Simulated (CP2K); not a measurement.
# C2H5AlN2 (SMILES C#[C][Al]([NH2])[NH2]): GFN1-xTB

What is the energy change on altering one bond length of C2H5AlN2 at GFN1-xTB? 

The results are computed with CP2K 2026.2.

6 further runs of the same task are left out: 5 that didn't finish, 1 set aside as unsound or not needed. Runs told in other sessions of the task aren't counted.

**1. Starting point**

The species is C2H5AlN2 (10 atoms), meant as a singlet with charge 0. SMILES: `C#[C][Al]([NH2])[NH2]`. The shape is that of a PBE0-D4/def2-TZVP optimisation.

Bond lengths: C1–C2 1.210 Å, C2–Al3 1.908 Å, Al3–N4 1.763 Å, Al3–N5 1.763 Å, C1–H6 1.067 Å, N4–H7 1.006 Å, N4–H8 1.006 Å, N5–H9 1.006 Å, N5–H10 1.006 Å. Some angles: C1–C2–Al3 180.0°, C2–Al3–N4 118.9°, C2–Al3–N5 118.9°, N4–Al3–N5 122.2°, C2–C1–H6 180.0°, Al3–N4–H7 126.4°, Al3–N4–H8 123.3°, Al3–N5–H9 123.3°, Al3–N5–H10 126.4°, H7–N4–H8 110.4°.

**2. A single-point energy at GFN1-xTB**

Contents of gas.inp:

```
&GLOBAL
  PROJECT_NAME gas
  RUN_TYPE ENERGY
  PRINT_LEVEL MEDIUM
&END GLOBAL
&FORCE_EVAL
  METHOD QUICKSTEP
  &DFT
    CHARGE 0
    MULTIPLICITY 1
    &QS
      METHOD XTB
      EPS_DEFAULT 1.0E-10
      &XTB
        GFN_TYPE 1
        CHECK_ATOMIC_CHARGES F
      &END XTB
    &END QS
    &POISSON
      PERIODIC NONE
      POISSON_SOLVER ANALYTIC
    &END POISSON
    &SCF
      SCF_GUESS ATOMIC
      EPS_SCF 1.0E-07
      MAX_SCF 100
      &DIAGONALIZATION
        ALGORITHM STANDARD
      &END DIAGONALIZATION
      &MIXING
        METHOD BROYDEN_MIXING
        ALPHA 0.2
        NBUFFER 8
      &END MIXING
    &END SCF
    &PRINT
      &MOMENTS
        PERIODIC F
        REFERENCE COM
        MAX_MOMENT 1
      &END MOMENTS
      &MO ON
        ENERGIES T
        OCCUPATION_NUMBERS T
        NDIGITS 6
        &EACH
          QS_SCF 0
        &END EACH
        ADD_LAST NUMERIC
      &END MO
      &HIRSHFELD OFF
      &END HIRSHFELD
    &END PRINT
  &END DFT
  &SUBSYS
    &CELL
      ABC [angstrom] 21.9 20.3 18
      PERIODIC NONE
    &END CELL
    &COORD
      C      8.902600    11.675150     9.664150
      C      9.924800    11.147650     9.288650
      Al    11.536400    10.316050     8.696650
      N     11.518300     8.592950     8.323850
      N     12.993100    11.296950     8.540950
      H      8.001600    12.140050     9.995050
      H     12.298100     8.043250     8.004950
      H     10.695900     8.018850     8.407150
      H     13.020700    12.281150     8.749550
      H     13.898400    10.977450     8.240550
    &END COORD
  &END SUBSYS
&END FORCE_EVAL
```

On the command line:

```bash
$ OMP_NUM_THREADS=1 cp2k.psmp -i gas.inp -o gas.out
```

Standard output:

```text
CP2K| version string:                                       CP2K version 2026.2
[...]
 GLOBAL| Method name                                                        CP2K
[...]
 GLOBAL| Run type                                                         ENERGY
[...]
                             - Atoms:                                         10
[...]
                             - Spherical basis functions:                     35
[...]
 Number of electrons:                                                         26
[...]
     1 NoMix/Diag. 0.20E+00    0.0     0.97856437       -14.4540124441 -1.45E+01
[...]
    39 Broy./Diag. 0.20E+00    0.0     0.00000002       -14.5698966155  1.39E-07
  *** SCF run converged in    39 steps ***
[...]
 TB_DIPOLE| Moment [Debye]          0.60907100      -0.31428434      -0.22411497
 TB_DIPOLE| Derivative [a.u.]       0.00000000       0.00000000       0.00000000
[...]
 ENERGY| Total FORCE_EVAL ( QS ) energy [hartree]            -14.569896615452684
[...]
```

Run time: 0.32 s. Hardware: 1 thread of Arm Neoverse V2, shared host.

**3. The distorted shape**

Contents of molecule.inp:

```
&GLOBAL
    PROJECT molecule
    RUN_TYPE ENERGY
    PRINT_LEVEL MEDIUM
&END GLOBAL

&FORCE_EVAL
    METHOD Quickstep
    &DFT
        &QS
            METHOD XTB
            EPS_DEFAULT 1.0E-10
            &XTB
                GFN_TYPE 1
                CHECK_ATOMIC_CHARGES F
            &END XTB
        &END QS
        &POISSON
            PERIODIC NONE
            POISSON_SOLVER ANALYTIC
        &END POISSON
        ! SCF settings
        &SCF
            SCF_GUESS ATOMIC
            EPS_SCF 1.0E-07
            MAX_SCF 100
            &DIAGONALIZATION
                ALGORITHM STANDARD
            &END DIAGONALIZATION
            &MIXING
                METHOD BROYDEN_MIXING
                ALPHA 0.2
                NBUFFER 8
            &END MIXING
        &END SCF
        ! extra output
        &PRINT
            &MOMENTS
                PERIODIC F
                REFERENCE COM
                MAX_MOMENT 1
            &END MOMENTS
            &MO ON
                ENERGIES T
                OCCUPATION_NUMBERS T
                NDIGITS 6
                &EACH
                    QS_SCF 0
                &END EACH
                ADD_LAST NUMERIC
            &END MO
            &HIRSHFELD OFF
            &END HIRSHFELD
        &END PRINT
    &END DFT
    &SUBSYS
        &CELL
            ABC 21.9 20.9 18.4
            PERIODIC NONE
        &END CELL
        &COORD
            C      8.902600    12.292767    10.055488
            C      9.924800    11.765267     9.679988
            Al    11.536400    10.933667     9.087988
            N     11.518300     9.210567     8.715188
            N     12.993100    11.914567     8.932288
            H      8.001600    12.757667    10.386388
            H     13.233851     8.001233     8.013612
            H     10.695900     8.636467     8.798488
            H     13.020700    12.898767     9.140888
            H     13.898400    11.595067     8.631888
        &END COORD
    &END SUBSYS
&END FORCE_EVAL
```

On the command line:

```bash
$ OMP_NUM_THREADS=1 cp2k.psmp -i molecule.inp -o molecule.out
```

Standard output:

```text
CP2K| version string:                                       CP2K version 2026.2
[...]
 GLOBAL| Method name                                                        CP2K
[...]
 GLOBAL| Run type                                                         ENERGY
[...]
                             - Atoms:                                         10
[...]
                             - Spherical basis functions:                     35
[...]
 Number of electrons:                                                         26
[...]
     1 NoMix/Diag. 0.20E+00    0.0     1.71426842       -14.1254642545 -1.41E+01
[...]
    60 Broy./Diag. 0.20E+00    0.0     0.00000004       -14.3991384547 -7.07E-08
  *** SCF run converged in    60 steps ***
[...]
 TB_DIPOLE| Moment [Debye]          0.13420009      -0.02634737      -0.04022446
 TB_DIPOLE| Derivative [a.u.]       0.00000000       0.00000000       0.00000000
[...]
 ENERGY| Total FORCE_EVAL ( QS ) energy [hartree]            -14.399138454682653
[...]
```

It took 0.32 s on 1 thread of Arm Neoverse V2, shared host.

**4. Results**

Level: GFN1-xTB.

| quantity | value |
| --- | --- |
| first shape: total energy | -14.56990 Eh |
| first shape: dipole moment (from atomic charges alone) | 0.72 D |
| first shape: HOMO energy | -10.41 eV |
| first shape: dispersion energy | -7.54 kJ/mol |
| distorted shape: total energy | -14.39914 Eh |
| distorted shape: dipole moment (from atomic charges alone) | 0.14 D |
| distorted shape: HOMO energy | -10.51 eV |
| distorted shape: dispersion energy | -7.92 kJ/mol |
| energy change with the N4–H7 bond stretched from 1.006 to 2.213 Å | 4.647 eV |

What this shows: With the N4–H7 bond stretched from 1.006 to 2.213 Å the energy rises by 4.65 eV (448 kJ/mol). The first shape isn't relaxed at this level, so the change isn't measured from a minimum. A restricted reference can't describe the breaking bond well at this length. The dipole (first shape) comes from point charges on the atoms alone, without atomic dipoles, so it is partial. The dipole (distorted shape) comes from point charges on the atoms alone, without atomic dipoles, so it is partial.
